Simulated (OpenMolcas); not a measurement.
**Os⁶⁺ among point charges: CASSCF and CASPT2 levels and susceptibility**

How does a field of 4 point charges split the states of Os⁶⁺, and what χT follows?

Method: state-averaged CASSCF and CASPT2, spin-orbit coupling by RASSI with atomic mean-field integrals. Code: OpenMolcas 26.06.

**1. What is computed**

```
Species                           : Os⁶⁺ (osmium, Z = 76, 70 electrons)
Basis                             : ANO-RCC-VDZP [7s6p4d2f1g], 68 functions
Scalar Hamiltonian                : DKH2, point nucleus
Inactive shells                   : 1s 2s 2p 3s 3p 3d 4s 4p 4d 4f 5s 5p
Active space                      : 2 electrons in 5 orbitals (5d)
Some configurations of this space : 5d2
Orbitals                          : optimised for each spin and parity, averaged over all roots
```

Outer shells as boxes (Hund's rule):

5d2
```
5d [↑ ][↑ ][  ][  ][  ]
```

The ion sits among 4 point charges of -1.3 e arranged as a square (D4h), 1.83 Å from the ion.

The work runs as a chain of OpenMolcas steps in one folder; each step below is one input file. Labels, J, g values, rates, χT and fits are worked out afterwards by a script from the matrices that RASSI stores. The input lists half of the charges; inversion (Group=XYZ) makes the rest.

**2. GATEWAY and SEWARD: basis and integrals**

Contents of a.inp:

```
&GATEWAY
Coord
1

Os 0.0 0.0 0.0
Basis=ANO-RCC-VDZP
Group=XYZ
NoMove
AngMom=0.0 0.0 0.0
AMFI
XField
2 Angstrom 0
1.830000 0.000000 0.000000 -1.300000
0.000000 1.830000 0.000000 -1.300000
&SEWARD
```

Run with:

```
> OMP_NUM_THREADS=1 MOLCAS_MEM=1689 MOLCAS_PROJECT=a pymolcas a.inp > a.log
```

Standard output:

```text
Basis set label: OS.ANO-RCC...7S6P4D2F1G.

      Electronic valence basis set:
      ------------------
      Associated Effective Charge  76.000000 au
      Associated Actual Charge     76.000000 au
      Nuclear Model: Point charge

      Shell  nPrim  nBasis  Cartesian Spherical Contaminant
         s      24       7        X
         p      21       6        X
         d      15       4                 X
         f      11       2                 X
         g       4       1                 X
                  Relativistic Douglas-Kroll-Hess integrals:
                    - DKH order of Hamiltonian: 2
                    - DKH order of Properties : 0
                  Atomic mean-field integrals
```

**3. CASSCF: triplets of even parity, 10 roots**

Contents of a.inp:

```
&RASSCF
FileOrb=start.orb
Symmetry=1
Spin=3
nActEl=2 0 0
Inactive=15 19
Ras2=5 0
CIRoot=10 10 1
SDav=10
CIMx=300
Iter=120 100
PrWF=0.3
OrbListing=Nothing
MaxOrb=0
>>> COPY $Project.JobIph JOB001
```

Run with:

```
> OMP_NUM_THREADS=1 MOLCAS_MEM=1689 MOLCAS_PROJECT=a pymolcas a.inp > a.log
```

start.orb holds the contracted functions of the basis, ordered by shell, or the orbitals of the step before.

Standard output:

```text
Wave function specifications:
      -----------------------------

      Number of closed shell electrons          68
      Number of electrons in active shells       2
      Max number of holes in RAS1 space          0
      Max nr of electrons in RAS3 space          0
      Number of inactive orbitals               34
      Number of active orbitals                  5
      Number of secondary orbitals              29
      Spin quantum number                      1.0
      State symmetry                             1
Orbital specifications:
      -----------------------

      Symmetry species                           1   2
                                                ag  au
      Frozen orbitals                            0   0
      Inactive orbitals                         15  19
      Active orbitals                            5   0
      RAS1 orbitals                              0   0
      RAS2 orbitals                              5   0
      RAS3 orbitals                              0   0
      Secondary orbitals                        16  13
      Deleted orbitals                           0   0
      Number of basis functions                 36  32
      Number of CSFs                            10
      Number of root(s) required                10
      Iter CI   SX   CI       RASSCF       Energy    max ROT     max BLB   max BLB  Level Ln srch  Step   QN
          iter iter root      energy       change     param      element    value   shift minimum  type update
 Nr of preliminary CI iterations:   1
      Total energies have been shifted. Add               -17000.00 au
        1   1    8    0  -238.24980140    0.00E+00   3.06E-01*  17  20 2  4.75E-01*  0.00   0.00    SX    NO
        2   1    7    0  -238.67018350   -4.20E-01* -3.91E-02   13  29 2 -2.40E-01*  0.00   0.00    SX    NO
        3   1    7    0  -238.69318515   -2.30E-02*  2.15E-02   13  29 2  1.39E-01*  0.00   0.00    SX    NO
        4   1    7    0  -238.70020916   -7.02E-03*  1.59E-02   13  29 2 -8.47E-02*  0.00   0.00    SX    NO
        5   1    6    0  -238.70287770   -2.67E-03*  6.28E-03   13  29 2  5.45E-02*  0.00   0.61    QN   YES
        6   1    6    0  -238.70471892   -1.84E-03*  2.14E-04   13  29 2  2.01E-03*  0.00   1.04    QN   YES
        7   1    4    0  -238.70472134   -2.41E-06* -1.69E-05   19  25 2  1.82E-05   0.00   1.00    QN   YES
        8   1    3    0  -238.70472134   -2.87E-10  -4.25E-06   18  22 1 -2.16E-06   0.00   0.88    QN   YES
      Convergence after  8 iterations
        9   1    3    0  -238.70472134    3.64E-12  -4.25E-06   13  29 2  2.61E-07   0.00   0.88    QN   YES
      Natural orbitals and occupation numbers for root  1
      sym 1:   0.020266   0.979734   0.000000   0.979734   0.020266
      Natural orbitals and occupation numbers for root  2
      sym 1:   0.120933   0.120933   0.879067   0.879067  -0.000000
      Natural orbitals and occupation numbers for root  3
      sym 1:   0.120933   0.879067   0.879067   0.120933   0.000000
::    RASSCF root number  1 Total energy: -17238.76429748
::    RASSCF root number  2 Total energy: -17238.75955632
::    RASSCF root number  3 Total energy: -17238.75955632
::    RASSCF root number  4 Total energy: -17238.73478695
::    RASSCF root number  5 Total energy: -17238.71174544
::    RASSCF root number  6 Total energy: -17238.71174544
::    RASSCF root number  7 Total energy: -17238.69846476
::    RASSCF root number  8 Total energy: -17238.66179486
::    RASSCF root number  9 Total energy: -17238.66179486
::    RASSCF root number 10 Total energy: -17238.58347094
```

**4. Reference wave functions, singlets of even parity, 15 roots**

Contents of a.inp:

```
&RASSCF
FileOrb=start.orb
Symmetry=1
Spin=1
nActEl=2 0 0
Inactive=15 19
Ras2=5 0
CIRoot=15 15 1
SDav=15
CIMx=300
Iter=120 100
PrWF=0.3
OrbListing=Nothing
MaxOrb=0
>>> COPY $Project.JobIph JOB002
```

Standard output:

```text
Wave function specifications:
      -----------------------------

      Number of closed shell electrons          68
      Number of electrons in active shells       2
      Max number of holes in RAS1 space          0
      Max nr of electrons in RAS3 space          0
      Number of inactive orbitals               34
      Number of active orbitals                  5
      Number of secondary orbitals              29
      Spin quantum number                      0.0
      State symmetry                             1
Orbital specifications:
      -----------------------

      Symmetry species                           1   2
                                                ag  au
      Frozen orbitals                            0   0
      Inactive orbitals                         15  19
      Active orbitals                            5   0
      RAS1 orbitals                              0   0
      RAS2 orbitals                              5   0
      RAS3 orbitals                              0   0
      Secondary orbitals                        16  13
      Deleted orbitals                           0   0
      Number of basis functions                 36  32
      Number of CSFs                            15
      Number of root(s) required                15
      Iter CI   SX   CI       RASSCF       Energy    max ROT     max BLB   max BLB  Level Ln srch  Step   QN
          iter iter root      energy       change     param      element    value   shift minimum  type update
 Nr of preliminary CI iterations:   1
      Total energies have been shifted. Add               -17000.00 au
        1   1    7    0  -238.63917021    0.00E+00  -8.81E-03   16  23 1 -4.74E-03*  0.00   0.00    SX    NO
        2   1    6    0  -238.63934254   -1.72E-04* -2.06E-03   19  24 2 -2.50E-03*  0.00   0.00    SX    NO
        3   1    6    0  -238.63934783   -5.29E-06* -6.98E-04   10  29 2 -1.74E-03*  0.00   0.00    SX    NO
        4   1    5    0  -238.63934909   -1.26E-06* -2.83E-04   10  29 2  1.13E-03*  0.00   0.00    SX    NO
        5   1    5    0  -238.63934958   -4.90E-07*  9.54E-05   10  29 2 -7.28E-04*  0.00   0.61    QN   YES
        6   1    4    0  -238.63934992   -3.35E-07* -6.27E-06   18  21 1 -1.65E-06   0.00   1.00    QN   YES
        7   1    3    0  -238.63934992    7.28E-12  -8.63E-07   18  21 1  4.48E-07   0.00   0.25    QN   YES
      Convergence after  7 iterations
        8   1    3    0  -238.63934992   -3.64E-11  -8.63E-07   18  21 1  1.41E-07   0.00   0.25    QN   YES
      Natural orbitals and occupation numbers for root  1
      sym 1:   0.163018   0.836982   0.163018   0.836982   0.000000
      Natural orbitals and occupation numbers for root  2
      sym 1:   0.021012   0.118110   1.734667   0.118110   0.008100
      Natural orbitals and occupation numbers for root  3
      sym 1:  -0.000000   0.949033   0.050967   0.949033   0.050967
::    RASSCF root number  1 Total energy: -17238.70793121
::    RASSCF root number  2 Total energy: -17238.70667964
::    RASSCF root number  3 Total energy: -17238.70461770
::    RASSCF root number  4 Total energy: -17238.70252573
::    RASSCF root number  5 Total energy: -17238.70252573
::    RASSCF root number  6 Total energy: -17238.66444275
::    RASSCF root number  7 Total energy: -17238.66372592
::    RASSCF root number  8 Total energy: -17238.65424170
::    RASSCF root number  9 Total energy: -17238.65424170
::    RASSCF root number 10 Total energy: -17238.63011115
::    RASSCF root number 11 Total energy: -17238.61013134
::    RASSCF root number 12 Total energy: -17238.61013134
::    RASSCF root number 13 Total energy: -17238.56236722
::    RASSCF root number 14 Total energy: -17238.55174554
::    RASSCF root number 15 Total energy: -17238.46483004
```

**5. RASSI: spin-orbit coupling between the states**

Contents of a.inp:

```
&RASSI
NrOfJobIphs=2 10 15
1 2 3 4 5 6 7 8 9 10
1 2 3 4 5 6 7 8 9 10 11 12 13 14 15
IphNames
JOB001
JOB002
EJob
SpinOrbit
DIPRint=1.0
SOCoupling=1000.0
Subsets=2
Property=9
'ANGMOM' 1 'ANGMOM' 2 'ANGMOM' 3 'MLTPL  1' 1 'MLTPL  1' 2 'MLTPL  1' 3
'AMFI' 1 'AMFI' 2 'AMFI' 3
SOProperty=3
'ANGMOM' 1 'ANGMOM' 2 'ANGMOM' 3
```

Standard output:

```text
SPIN-FREE ENERGIES:
  (Shifted by EMIN (a.u.) =     -17238.7642974820)

 SF State       Relative EMIN(au)   Rel lowest level(eV)    D:o, cm**(-1)      L_eff

     1             0.0000000000        0.0000000000              0.0000         2.8
     2             0.0047411646        0.1290136622           1040.5654         2.7
     3             0.0047411646        0.1290136622           1040.5654         2.7
     4             0.0295105299        0.8030224280           6476.8127         3.0
     5             0.0525520384        1.4300138137          11533.8392         2.8
     6             0.0525520384        1.4300138137          11533.8392         2.8
    11             0.0563662700        1.5338043450          12370.9663         2.5
    12             0.0576178413        1.5678613354          12645.6545         3.6
    13             0.0596797827        1.6239696174          13098.1983         2.8
    14             0.0617717515        1.6808949889          13557.3324         3.6
    15             0.0617717515        1.6808949889          13557.3324         3.6
     7             0.0658327262        1.7913997392          14448.6133         3.0
    16             0.0998547295        2.7171856136          21915.5800         2.5
    17             0.1005715582        2.7366915162          22072.9057         3.7
     8             0.1025026243        2.7892385007          22496.7257         1.9
     9             0.1025026243        2.7892385007          22496.7257         1.9
    18             0.1100557806        2.9947703553          24154.4519         3.0
    19             0.1100557806        2.9947703553          24154.4519         3.0
    20             0.1341863364        3.6513962275          29450.4967         3.4
    21             0.1541661401        4.1950743830          33835.5568         3.7
    22             0.1541661401        4.1950743830          33835.5568         3.7
    10             0.1808265435        4.9205409183          39686.8390         1.3
    23             0.2019302575        5.4948022315          44318.5688         3.6
    24             0.2125519391        5.7838329113          46649.7585         4.0
    25             0.2994674438        8.1489242809          65725.5068         1.5
     Dipole printing threshold changed to   1.00000000E+00
Eigenvalues of complex Hamiltonian:
   -----------------------------------
  (Shifted by EMIN (a.u.) =     -17238.7642974820)

 SO State       Relative EMIN(au)   Rel lowest level(eV)    D:o, cm**(-1)     J-value

     1            -0.0541655715        0.0000000000              0.0000         1.8
     2            -0.0394449433        0.4005686981           3230.8044         1.9
     3            -0.0394449433        0.4005686982           3230.8044         1.9
     4            -0.0301942031        0.6522941634           5261.1072         1.3
     5            -0.0195798259        0.9411260806           7590.6938         1.2
     6            -0.0071445513        1.2795071424          10319.9211         2.6
     7             0.0073589976        1.6741688116          13503.0821         2.8
     8             0.0073589976        1.6741688116          13503.0821         2.8
     9             0.0098464446        1.7418556931          14049.0136         2.4
    10             0.0166187672        1.9261399802          15535.3666         3.5
    11             0.0213645906        2.0552804123          16576.9545         3.1
    12             0.0213645906        2.0552804122          16576.9545         3.1
    13             0.0237427100        2.1199923397          17098.8914         2.0
    14             0.0388607941        2.5313763656          20416.9273         2.8
    15             0.0439722968        2.6704674393          21538.7725         1.5
    16             0.0439722968        2.6704674393          21538.7725         1.5
    17             0.0542250265        2.9494584259          23788.9865         1.9
    18             0.0595474083        3.0942878130          24957.1143         2.6
    19             0.0698402993        3.3743716452          27216.1428         1.5
    20             0.0732113336        3.4661021634          27955.9993         2.7
    21             0.0732113336        3.4661021633          27955.9993         2.7
    22             0.0757809803        3.5360258108          28519.9715         2.5
    23             0.0761490033        3.5460402267          28600.7433         3.5
    24             0.0789287767        3.6216817139          29210.8330         3.2
    25             0.0789287766        3.6216817138          29210.8330         3.2
    26             0.0857879332        3.8083288713          30716.2438         2.3
    27             0.0913327157        3.9592100889          31933.1829         2.9
    28             0.0913327157        3.9592100891          31933.1829         2.9
    29             0.0956329002        4.0762240713          32876.9643         1.9
    30             0.0965411074        4.1009376485          33076.2928         2.6
    31             0.1041542089        4.3081006935          34747.1754         1.6
    32             0.1052021315        4.3366161205          34977.1679         2.6
    33             0.1108626487        4.4906466414          36219.5078         1.9
    34             0.1306182798        5.0282247492          40555.3676         2.1
    35             0.1306182798        5.0282247493          40555.3676         2.1
    36             0.1382710953        5.2364684684          42234.9665         2.5
    37             0.1576278445        5.7631924473          46483.2819         2.3
    38             0.1598438965        5.8234942919          46969.6491         2.7
    39             0.1598438965        5.8234942919          46969.6491         2.7
    40             0.1836544571        6.4714126554          52195.4631         2.1
    41             0.1947733552        6.7739732853          54635.7792         2.0
Weights of the five most important spin-orbit-free states for each spin-orbit state.

 SO State  Total energy (au)           Spin-free states, spin, and weights
 -------------------------------------------------------------------------------------------------------
    1        -0.054166       1 1.0  0.3642    3 1.0  0.2742    2 1.0  0.2742   16 0.0  0.0538   12 0.0  0.0277
    2        -0.039445       1 1.0  0.3650    3 1.0  0.3317    4 1.0  0.1188    7 1.0  0.0512    2 1.0  0.0495
    3        -0.039445       1 1.0  0.3650    2 1.0  0.3317    4 1.0  0.1188    7 1.0  0.0512    3 1.0  0.0495
    4        -0.030194       4 1.0  0.2544    3 1.0  0.1895    2 1.0  0.1895   13 0.0  0.1366    6 1.0  0.0978
    5        -0.019580      11 0.0  0.2573    6 1.0  0.2090    5 1.0  0.2090    7 1.0  0.1257    2 1.0  0.0882
    6        -0.007145       3 1.0  0.4980    2 1.0  0.4980    5 1.0  0.0018    6 1.0  0.0018    9 1.0  0.0001
    7         0.007359       1 1.0  0.4744    4 1.0  0.3719    7 1.0  0.0832    3 1.0  0.0373    5 1.0  0.0113
    8         0.007359       1 1.0  0.4744    4 1.0  0.3719    7 1.0  0.0832    2 1.0  0.0373    6 1.0  0.0113
    9         0.009846       2 1.0  0.3427    3 1.0  0.3427    6 1.0  0.1460    5 1.0  0.1460   17 0.0  0.0102
   10         0.016619       1 1.0  0.5054   12 0.0  0.2334    2 1.0  0.1085    3 1.0  0.1085    9 1.0  0.0133
   11         0.021365       3 1.0  0.4540   14 0.0  0.2383    4 1.0  0.1547    5 1.0  0.0401    1 1.0  0.0386
   12         0.021365       2 1.0  0.4540   15 0.0  0.2383    4 1.0  0.1547    6 1.0  0.0401    1 1.0  0.0386
```

These steps: 5.6 s of run time, 1 thread of Arm Neoverse V1, shared host.

States without spin-orbit coupling:

| state | degeneracy | E (cm-1) | free-ion L (%) |
| --- | --- | --- | --- |
| 3A2 | 1 | 0 | F (90) |
| 3E | 2 | 1041 | F (79) |
| 3B2 | 1 | 6477 | F (100) |
| 3E | 2 | 11534 | F (86) |
| 1B2 | 1 | 12371 | D (82) |
| 1A1 | 1 | 12646 | G (77) |
| 1B1 | 1 | 13098 | D (65) |
| 1E | 2 | 13557 | G (74) |
| 3B1 | 1 | 14449 | F (100) |
| 1A1 | 1 | 21916 | D (63) |
| 1B2 | 1 | 22073 | G (82) |
| 3E | 2 | 22497 | P (64) |
| 1E | 2 | 24154 | D (57) |
| 1B1 | 1 | 29450 | G (65) |
| 1E | 2 | 33836 | G (82) |
| 3A2 | 1 | 39687 | P (90) |
| 1A1 | 1 | 44319 | G (84) |
| 1A2 | 1 | 46650 | G (100) |
| 1A1 | 1 | 65726 | S (70) |

With spin-orbit coupling:

```csv
E (cm-1),Degeneracy,Label,2S+1,g
0.0,1,A1,3,
3231,2,E,3,0.00 0.00 2.28
5261,1,B1,3,
7591,1,B2,3,
10320,1,A2,3,
13503,2,E,3,0.00 0.00 1.48
14049,1,B2,3,
15535,1,A1,3,
16577,2,E,3,0.00 0.00 1.45
17099,1,B1,3,
20417,1,B1,3,
21539,2,E,3,0.00 0.00 5.31
23789,1,A1,3,
24957,1,B2,3,
27216,1,A2,3,
27956,2,E,3,0.00 0.00 3.97
28520,1,B1,3,
28601,1,A1,1,
29211,2,E,1,0.00 0.00 1.50
30716,1,B2,1,
31933,2,E,3,0.00 0.00 1.20
32877,1,A1,3,
33076,1,B2,3,
34747,1,A2,3,
```

Principal g values are given for doublets only; a zero marks a field direction without first-order Zeeman splitting.

Powder χT (cm³ K/mol): 0.00 at 2 K, 0.00 at 5 K, 0.00 at 10 K, 0.00 at 20 K, 0.00 at 50 K, 0.01 at 100 K, 0.01 at 150 K, 0.02 at 200 K, 0.02 at 250 K, 0.03 at 300 K.

Orbitals of the lowest block (energies include the constant potential of the surroundings):

| shell | space | energy (hartree) | mean occupation | ⟨r²⟩ (bohr²) |
| --- | --- | --- | --- | --- |
| 1s | inactive | -2725.2253 | 2.000 | 0.000402 |
| 2s | inactive | -481.5120 | 2.000 | 0.00656 |
| 2p | inactive | -421.3385 | 6.000 | 0.00546 |
| 3s | inactive | -115.5482 | 2.000 | 0.0428 |
| 3p | inactive | -97.4505 | 6.000 | 0.0435 |
| 3d | inactive | -76.2974 | 10.000 | 0.0364 |
| 4s | inactive | -26.7867 | 2.000 | 0.211 |
| 4p | inactive | -20.7116 | 6.000 | 0.239 |
| 4d | inactive | -12.8326 | 10.000 | 0.277 |
| 4f | inactive | -4.0673 | 14.000 | 0.365 |
| 5s | inactive | -5.3320 | 2.000 | 1.14 |
| 5p | inactive | -3.5833 | 6.000 | 1.44 |
| 5d | RAS2 |  | 2.000 | 2.38 |

(Continued in part 2 of 2.)
